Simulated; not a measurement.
# Filling a parabolic well with ω = 0.299 hartree*, 17 to 27 electrons, part 2 of 2

a radial solver, non-relativistic spin-polarised Kohn-Sham, LDA (Slater exchange, Perdew-Wang correlation), spherically averaged shells.

## Step 9: Electron number 24

Next run: add 1f up. Settings of this run:

```ini
kind = parabolic
xc = PW
omega = 0.299  # hartree
z = 0  # e
electrons = 24
background = 0  # e
configuration = 1s2 1p6 1d10 2s2 1f(up 4, down 0)
```

Main fields of the result record, rounded:

```text
status: converged
energy_total [hartree]: 80.2374967
energy_kinetic [hartree]: 4.986229
energy_external [hartree]: 28.57541
energy_hartree [hartree]: 52.12427
energy_xc [hartree]: -5.448407
energy_background [hartree]: 0.0
orbitals [level, occupation, hartree, mean radius in bohr]:
  - ["1s up", 1, 5.27325, 4.00732]
  - ["1p up", 3, 5.35375, 4.73119]
  - ["1d up", 5, 5.4559, 5.21678]
  - ["2s up", 1, 5.50761, 4.16508]
  - ["1f up", 4, 5.57659, 5.59419]
  - ["1s down", 1, 5.28501, 3.90052]
  - ["1p down", 3, 5.37001, 4.67937]
  - ["1d down", 5, 5.47446, 5.19676]
  - ["2s down", 1, 5.51786, 4.2225]
r2_mean [bohr^2]: 26.63599
mag [bohr magneton]: 4
err: 1.4e-09
```

Next run: add 1f down. Changed: configuration = 1s2 1p6 1d10 2s2 1f(up 3, down 1).

Result:

```text
status: converged
energy_total [hartree]: 80.2520884
energy_kinetic [hartree]: 4.984289
energy_external [hartree]: 28.58114
energy_hartree [hartree]: 52.1195
energy_xc [hartree]: -5.432839
energy_background [hartree]: 0.0
orbitals [level, occupation, hartree, mean radius in bohr]:
  - ["1s up", 1, 5.27579, 3.98189]
  - ["1p up", 3, 5.35733, 4.71924]
  - ["1d up", 5, 5.46001, 5.21223]
  - ["2s up", 1, 5.50964, 4.17813]
  - ["1f up", 3, 5.58091, 5.59388]
  - ["1s down", 1, 5.28165, 3.92886]
  - ["1p down", 3, 5.36543, 4.69366]
  - ["1d down", 5, 5.46924, 5.20245]
  - ["2s down", 1, 5.51473, 4.20673]
  - ["1f down", 1, 5.59061, 5.59334]
r2_mean [bohr^2]: 26.64133
mag [bohr magneton]: 2
err: 1.6e-09
```

Next run: add 2p up. Changed: configuration = 1s2 1p6 1d10 2s2 1f(up 3, down 0) 2p(up 1, down 0).

Result:

```text
status: converged
energy_total [hartree]: 80.3153636
energy_kinetic [hartree]: 5.00598
energy_external [hartree]: 28.60766
energy_hartree [hartree]: 52.12442
energy_xc [hartree]: -5.422699
energy_background [hartree]: 0.0
orbitals [level, occupation, hartree, mean radius in bohr]:
  - ["1s up", 1, 5.2763, 4.07594]
  - ["1p up", 3, 5.35407, 4.75948]
  - ["1d up", 5, 5.45499, 5.23263]
  - ["2s up", 1, 5.51318, 4.17178]
  - ["1f up", 3, 5.57493, 5.6045]
  - ["2p up", 1, 5.65471, 4.72118]
  - ["1s down", 1, 5.29221, 4.0588]
  - ["1p down", 3, 5.37064, 4.74929]
  - ["1d down", 5, 5.47201, 5.22637]
  - ["2s down", 1, 5.52911, 4.17529]
r2_mean [bohr^2]: 26.66605
mag [bohr magneton]: 4
err: 1e-10
```

Next run: move 1f up to 1f down: the same state as a run above.

| candidate | configuration | above the lowest (hartree*) |
| --- | --- | --- |
| add 1f up | 1s2 1p6 1d10 2s2 1f(up 4, down 0) | lowest |
| add 1f down | 1s2 1p6 1d10 2s2 1f(up 3, down 1) | 0.0146 |
| add 2p up | 1s2 1p6 1d10 2s2 1f(up 3, down 0) 2p(up 1, down 0) | 0.0779 |
| move 1f up to 1f down | 1s2 1p6 1d10 2s2 1f(up 3, down 1) | 0.0146 |

The series goes on from 1s2 1p6 1d10 2s2 1f(up 4, down 0).

From the same record, its empty bound levels (hartree) and its density (bohr, e/bohr³):

```text
empty: [["2p up", 5.6526], ["1g up", 5.7135], ["2d up", 5.8071], ["1f down", 5.5961], ["2p down", 5.6631], ["1g down", 5.7331], ["2d down", 5.8185]]
r: [0.2064, 0.7252, 1.244, 1.763, 2.281, 2.8, 3.319, 3.838, 4.356, 4.875, 5.394, 5.913, 6.431, 6.95, 7.469, 7.988, 8.506, 9.025, 9.544, 10.06]
n: [0.0295, 0.02787, 0.02503, 0.02204, 0.02002, 0.01961, 0.02072, 0.02243, 0.02339, 0.02239, 0.019, 0.0139, 0.008583, 0.004394, 0.001846, 0.0006327, 0.0001777, 4.064e-05, 7.632e-06, 1.189e-06]
```

## Step 10: 25 electrons

Next run: add 1f up. Settings of this run:

```ini
kind = parabolic
xc = PW
omega = 0.299  # hartree
z = 0  # e
electrons = 25
background = 0  # e
configuration = 1s2 1p6 1d10 2s2 1f(up 5, down 0)
```

Main fields of the result record, rounded:

```text
status: converged
energy_total [hartree]: 85.8862693
energy_kinetic [hartree]: 5.21749
energy_external [hartree]: 30.54173
energy_hartree [hartree]: 55.82211
energy_xc [hartree]: -5.695056
energy_background [hartree]: 0.0
orbitals [level, occupation, hartree, mean radius in bohr]:
  - ["1s up", 1, 5.42253, 4.03467]
  - ["1p up", 3, 5.50194, 4.77387]
  - ["1d up", 5, 5.60226, 5.26497]
  - ["2s up", 1, 5.65171, 4.19816]
  - ["1f up", 5, 5.72074, 5.64432]
  - ["1s down", 1, 5.4366, 3.90106]
  - ["1p down", 3, 5.52155, 4.70937]
  - ["1d down", 5, 5.62467, 5.24046]
  - ["2s down", 1, 5.66414, 4.27122]
r2_mean [bohr^2]: 27.3301
mag [bohr magneton]: 5
err: 2e-09
```

Next run: add 1f down. Changed: configuration = 1s2 1p6 1d10 2s2 1f(up 4, down 1).

Result:

```text
status: converged
energy_total [hartree]: 85.9050399
energy_kinetic [hartree]: 5.215029
energy_external [hartree]: 30.54911
energy_hartree [hartree]: 55.81594
energy_xc [hartree]: -5.675037
energy_background [hartree]: 0.0
orbitals [level, occupation, hartree, mean radius in bohr]:
  - ["1s up", 1, 5.42485, 4.00946]
  - ["1p up", 3, 5.50527, 4.76219]
  - ["1d up", 5, 5.6061, 5.26058]
  - ["2s up", 1, 5.65354, 4.21113]
  - ["1f up", 4, 5.72478, 5.64404]
  - ["1s down", 1, 5.43327, 3.92993]
  - ["1p down", 3, 5.51698, 4.72404]
  - ["1d down", 5, 5.61946, 5.24625]
  - ["2s down", 1, 5.66094, 4.25477]
  - ["1f down", 1, 5.73881, 5.64344]
r2_mean [bohr^2]: 27.3367
mag [bohr magneton]: 3
err: 6.8e-10
```

Next run: add 2p up. Changed: configuration = 1s2 1p6 1d10 2s2 1f(up 4, down 0) 2p(up 1, down 0).

Result:

```text
status: converged
energy_total [hartree]: 85.9624636
energy_kinetic [hartree]: 5.237203
energy_external [hartree]: 30.57351
energy_hartree [hartree]: 55.81971
energy_xc [hartree]: -5.667966
energy_background [hartree]: 0.0
orbitals [level, occupation, hartree, mean radius in bohr]:
  - ["1s up", 1, 5.42553, 4.10559]
  - ["1p up", 3, 5.50218, 4.80274]
  - ["1d up", 5, 5.60128, 5.28071]
  - ["2s up", 1, 5.65722, 4.20257]
  - ["1f up", 4, 5.71905, 5.6542]
  - ["2p up", 1, 5.7972, 4.74838]
  - ["1s down", 1, 5.44404, 4.06488]
  - ["1p down", 3, 5.52227, 4.78174]
  - ["1d down", 5, 5.62227, 5.27075]
  - ["2s down", 1, 5.67518, 4.21897]
r2_mean [bohr^2]: 27.35854
mag [bohr magneton]: 5
err: 8.5e-11
```

Next run: move 1f up to 1f down: the same state as a run above.

| candidate | configuration | above the lowest (hartree*) |
| --- | --- | --- |
| add 1f up | 1s2 1p6 1d10 2s2 1f(up 5, down 0) | lowest |
| add 1f down | 1s2 1p6 1d10 2s2 1f(up 4, down 1) | 0.0188 |
| add 2p up | 1s2 1p6 1d10 2s2 1f(up 4, down 0) 2p(up 1, down 0) | 0.0762 |
| move 1f up to 1f down | 1s2 1p6 1d10 2s2 1f(up 4, down 1) | 0.0188 |

Kept: 1s2 1p6 1d10 2s2 1f(up 5, down 0).

## Step 11: 26 electrons

Next run: add 1f up. Settings of this run:

```ini
kind = parabolic
xc = PW
omega = 0.299  # hartree
z = 0  # e
electrons = 26
background = 0  # e
configuration = 1s2 1p6 1d10 2s2 1f(up 6, down 0)
```

Main fields of the result record, rounded:

```text
status: converged
energy_total [hartree]: 91.6785572
energy_kinetic [hartree]: 5.442076
energy_external [hartree]: 32.55353
energy_hartree [hartree]: 59.62715
energy_xc [hartree]: -5.944195
energy_background [hartree]: 0.0
orbitals [level, occupation, hartree, mean radius in bohr]:
  - ["1s up", 1, 5.57023, 4.06015]
  - ["1p up", 3, 5.64864, 4.81534]
  - ["1d up", 5, 5.74724, 5.31223]
  - ["2s up", 1, 5.79443, 4.23162]
  - ["1f up", 6, 5.86362, 5.69367]
  - ["1s down", 1, 5.58641, 3.89952]
  - ["1p down", 3, 5.67139, 4.73806]
  - ["1d down", 5, 5.77326, 5.28329]
  - ["2s down", 1, 5.80895, 4.32085]
r2_mean [bohr^2]: 28.00995
mag [bohr magneton]: 6
err: 8.6e-11
```

Next run: add 1f down. Changed: configuration = 1s2 1p6 1d10 2s2 1f(up 5, down 1).

Result:

```text
status: converged
energy_total [hartree]: 91.7012352
energy_kinetic [hartree]: 5.439143
energy_external [hartree]: 32.56245
energy_hartree [hartree]: 59.61966
energy_xc [hartree]: -5.920017
energy_background [hartree]: 0.0
orbitals [level, occupation, hartree, mean radius in bohr]:
  - ["1s up", 1, 5.57235, 4.03508]
  - ["1p up", 3, 5.65175, 4.80385]
  - ["1d up", 5, 5.75083, 5.30796]
  - ["2s up", 1, 5.79609, 4.24454]
  - ["1f up", 5, 5.8674, 5.6934]
  - ["1s down", 1, 5.58311, 3.92892]
  - ["1p down", 3, 5.66683, 4.75314]
  - ["1d down", 5, 5.76806, 5.28921]
  - ["2s down", 1, 5.80568, 4.30374]
  - ["1f down", 1, 5.88547, 5.69283]
r2_mean [bohr^2]: 28.01762
mag [bohr magneton]: 4
err: 1.7e-09
```

Next run: add 2p up. Changed: configuration = 1s2 1p6 1d10 2s2 1f(up 5, down 0) 2p(up 1, down 0).

Result:

```text
status: converged
energy_total [hartree]: 91.7530419
energy_kinetic [hartree]: 5.461737
energy_external [hartree]: 32.58482
energy_hartree [hartree]: 59.62234
energy_xc [hartree]: -5.91585
energy_background [hartree]: 0.0
orbitals [level, occupation, hartree, mean radius in bohr]:
  - ["1s up", 1, 5.57319, 4.13332]
  - ["1p up", 3, 5.64882, 4.84476]
  - ["1d up", 5, 5.74621, 5.32787]
  - ["2s up", 1, 5.79989, 4.23376]
  - ["1f up", 5, 5.86189, 5.70317]
  - ["2p up", 1, 5.93837, 4.77533]
  - ["1s down", 1, 5.59409, 4.06879]
  - ["1p down", 3, 5.67218, 4.81295]
  - ["1d down", 5, 5.7709, 5.31429]
  - ["2s down", 1, 5.81976, 4.26359]
r2_mean [bohr^2]: 28.03687
mag [bohr magneton]: 6
err: 1.3e-10
```

Next run: move 1f up to 1f down: the same state as a run above.

| candidate | configuration | above the lowest (hartree*) |
| --- | --- | --- |
| add 1f up | 1s2 1p6 1d10 2s2 1f(up 6, down 0) | lowest |
| add 1f down | 1s2 1p6 1d10 2s2 1f(up 5, down 1) | 0.0227 |
| add 2p up | 1s2 1p6 1d10 2s2 1f(up 5, down 0) 2p(up 1, down 0) | 0.0745 |
| move 1f up to 1f down | 1s2 1p6 1d10 2s2 1f(up 5, down 1) | 0.0227 |

Lowest: 1s2 1p6 1d10 2s2 1f(up 6, down 0).

## Step 12: 27 electrons

Next run: add 1f up. Settings of this run:

```ini
kind = parabolic
xc = PW
omega = 0.299  # hartree
z = 0  # e
electrons = 27
background = 0  # e
configuration = 1s2 1p6 1d10 2s2 1f(up 7, down 0)
```

Main fields of the result record, rounded:

```text
status: converged
energy_total [hartree]: 97.6130873
energy_kinetic [hartree]: 5.66035
energy_external [hartree]: 34.61051
energy_hartree [hartree]: 63.53779
energy_xc [hartree]: -6.195569
energy_background [hartree]: 0.0
orbitals [level, occupation, hartree, mean radius in bohr]:
  - ["1s up", 1, 5.7164, 4.08381]
  - ["1p up", 3, 5.7939, 4.85565]
  - ["1d up", 5, 5.89087, 5.35862]
  - ["2s up", 1, 5.93583, 4.26547]
  - ["1f up", 7, 6.00523, 5.74229]
  - ["1s down", 1, 5.73449, 3.89596]
  - ["1p down", 3, 5.81957, 4.76545]
  - ["1d down", 5, 5.92026, 5.3253]
  - ["2s down", 1, 5.95233, 4.37137]
r2_mean [bohr^2]: 28.67688
mag [bohr magneton]: 7
err: 1.4e-10
```

Next run: add 1f down. Changed: configuration = 1s2 1p6 1d10 2s2 1f(up 6, down 1).

Result:

```text
status: converged
energy_total [hartree]: 97.6394307
energy_kinetic [hartree]: 5.656987
energy_external [hartree]: 34.62088
energy_hartree [hartree]: 63.52906
energy_xc [hartree]: -6.167491
energy_background [hartree]: 0.0
orbitals [level, occupation, hartree, mean radius in bohr]:
  - ["1s up", 1, 5.71835, 4.05883]
  - ["1p up", 3, 5.79681, 4.84431]
  - ["1d up", 5, 5.89423, 5.35443]
  - ["2s up", 1, 5.93733, 4.27838]
  - ["1f up", 6, 6.00879, 5.74201]
  - ["1s down", 1, 5.73123, 3.92585]
  - ["1p down", 3, 5.81504, 4.78095]
  - ["1d down", 5, 5.91508, 5.33133]
  - ["2s down", 1, 5.949, 4.35363]
  - ["1f down", 1, 6.03065, 5.74154]
r2_mean [bohr^2]: 28.68547
mag [bohr magneton]: 5
err: 1.8e-10
```

Next run: add 2p up. Changed: configuration = 1s2 1p6 1d10 2s2 1f(up 6, down 0) 2p(up 1, down 0).

Result:

```text
status: converged
energy_total [hartree]: 97.6858343
energy_kinetic [hartree]: 5.679943
energy_external [hartree]: 34.64129
energy_hartree [hartree]: 63.53069
energy_xc [hartree]: -6.166085
energy_background [hartree]: 0.0
orbitals [level, occupation, hartree, mean radius in bohr]:
  - ["1s up", 1, 5.71932, 4.15921]
  - ["1p up", 3, 5.79402, 4.88561]
  - ["1d up", 5, 5.88979, 5.37417]
  - ["2s up", 1, 5.94123, 4.26538]
  - ["1f up", 6, 6.00348, 5.75143]
  - ["2p up", 1, 6.07826, 4.80201]
  - ["1s down", 1, 5.74242, 4.07056]
  - ["1p down", 3, 5.82045, 4.84292]
  - ["1d down", 5, 5.91796, 5.35702]
  - ["2s down", 1, 5.96291, 4.3092]
r2_mean [bohr^2]: 28.70238
mag [bohr magneton]: 7
err: 2.3e-10
```

Next run: move 1f up to 1f down: the same state as a run above.

| candidate | configuration | above the lowest (hartree*) |
| --- | --- | --- |
| add 1f up | 1s2 1p6 1d10 2s2 1f(up 7, down 0) | lowest |
| add 1f down | 1s2 1p6 1d10 2s2 1f(up 6, down 1) | 0.0263 |
| add 2p up | 1s2 1p6 1d10 2s2 1f(up 6, down 0) 2p(up 1, down 0) | 0.0727 |
| move 1f up to 1f down | 1s2 1p6 1d10 2s2 1f(up 6, down 1) | 0.0263 |

Kept: 1s2 1p6 1d10 2s2 1f(up 7, down 0).

From the same record, its empty bound levels (hartree) and its density (bohr, e/bohr³):

```text
empty: [["2p up", 6.076], ["1g up", 6.1351], ["2d up", 6.2255], ["1f down", 6.0361], ["2p down", 6.0925], ["1g down", 6.1661], ["2d down", 6.2435]]
r: [0.2142, 0.7525, 1.291, 1.829, 2.367, 2.905, 3.444, 3.982, 4.52, 5.058, 5.597, 6.135, 6.673, 7.212, 7.75, 8.288, 8.826, 9.365, 9.903, 10.44]
n: [0.02871, 0.02701, 0.02407, 0.02104, 0.01908, 0.01889, 0.02034, 0.02245, 0.02379, 0.02302, 0.01963, 0.01432, 0.008717, 0.004336, 0.001745, 0.0005643, 0.0001469, 3.062e-05, 5.17e-06, 7.09e-07]
```

## Step 13: Trends over these counts

| N | configuration | unpaired | chemical potential (hartree*) | addition energy (hartree*) | rms radius (bohr*) |
| --- | --- | --- | --- | --- | --- |
| 17 | 1s2 1p6 1d(up 5, down 4) | 1 | 4.297 | 0.162 | 4.64 |
| 18 | 1s2 1p6 1d10 | 0 | 4.459 | 0.197 | 4.71 |
| 19 | 1s2 1p6 1d10 2s(up 1, down 0) | 1 | 4.656 | 0.181 | 4.79 |
| 20 | 1s2 1p6 1d10 2s2 | 0 | 4.837 | 0.225 | 4.87 |
| 21 | 1s2 1p6 1d10 2s2 1f(up 1, down 0) | 1 | 5.062 | 0.149 | 4.94 |
| 22 | 1s2 1p6 1d10 2s2 1f(up 2, down 0) | 2 | 5.210 | 0.147 | 5.02 |
| 23 | 1s2 1p6 1d10 2s2 1f(up 3, down 0) | 3 | 5.358 | 0.146 | 5.09 |
| 24 | 1s2 1p6 1d10 2s2 1f(up 4, down 0) | 4 | 5.504 | 0.145 | 5.16 |
| 25 | 1s2 1p6 1d10 2s2 1f(up 5, down 0) | 5 | 5.649 | 0.144 | 5.23 |
| 26 | 1s2 1p6 1d10 2s2 1f(up 6, down 0) | 6 | 5.792 | 0.142 | 5.29 |
| 27 | 1s2 1p6 1d10 2s2 1f(up 7, down 0) | 7 | 5.935 | - | 5.36 |

Chemical potential E(N) - E(N-1); addition energy E(N+1) + E(N-1) - 2E(N).

Density of N = 27:

r (bohr*), 1000 × density and a bar:
```
     0.21      28.71 ##############################
     1.02      25.63 ###########################
     1.83      21.04 ######################
     2.64      18.75 ####################
     3.44      20.34 #####################
     4.25      23.31 ########################
     5.06      23.02 ########################
     5.87      17.12 ##################
     6.67       8.72 #########
     7.48       2.83 ###
     8.29       0.56 #
     9.10       0.07 
     9.90       0.01 
    10.71       0.00
```

## Step 14: What came out

What follows sums up all 2 parts.

| quantity | value |
| --- | --- |
| closed shells at N | 18 and 20 |
| largest addition energy | 0.225 hartree* at N = 20 (of N = 17 to 26) |
| most unpaired electrons | 7 at N = 27 |
| polarisability at N = 18 | 201.3 bohr*³ |
| configuration at N = 27 | 1s2 1p6 1d10 2s2 1f(up 7, down 0) |

**Reading.** Shells close at N = 18 and 20; the largest second difference falls on N = 20. The largest moment in range is 7, first at N = 27: exchange favours parallel spins in open shells. In a parabolic well without a central charge the polarisability is N/ω² whatever the interaction, here 201.3. Only a few candidates are tried at each count, so a lower state may have been missed.
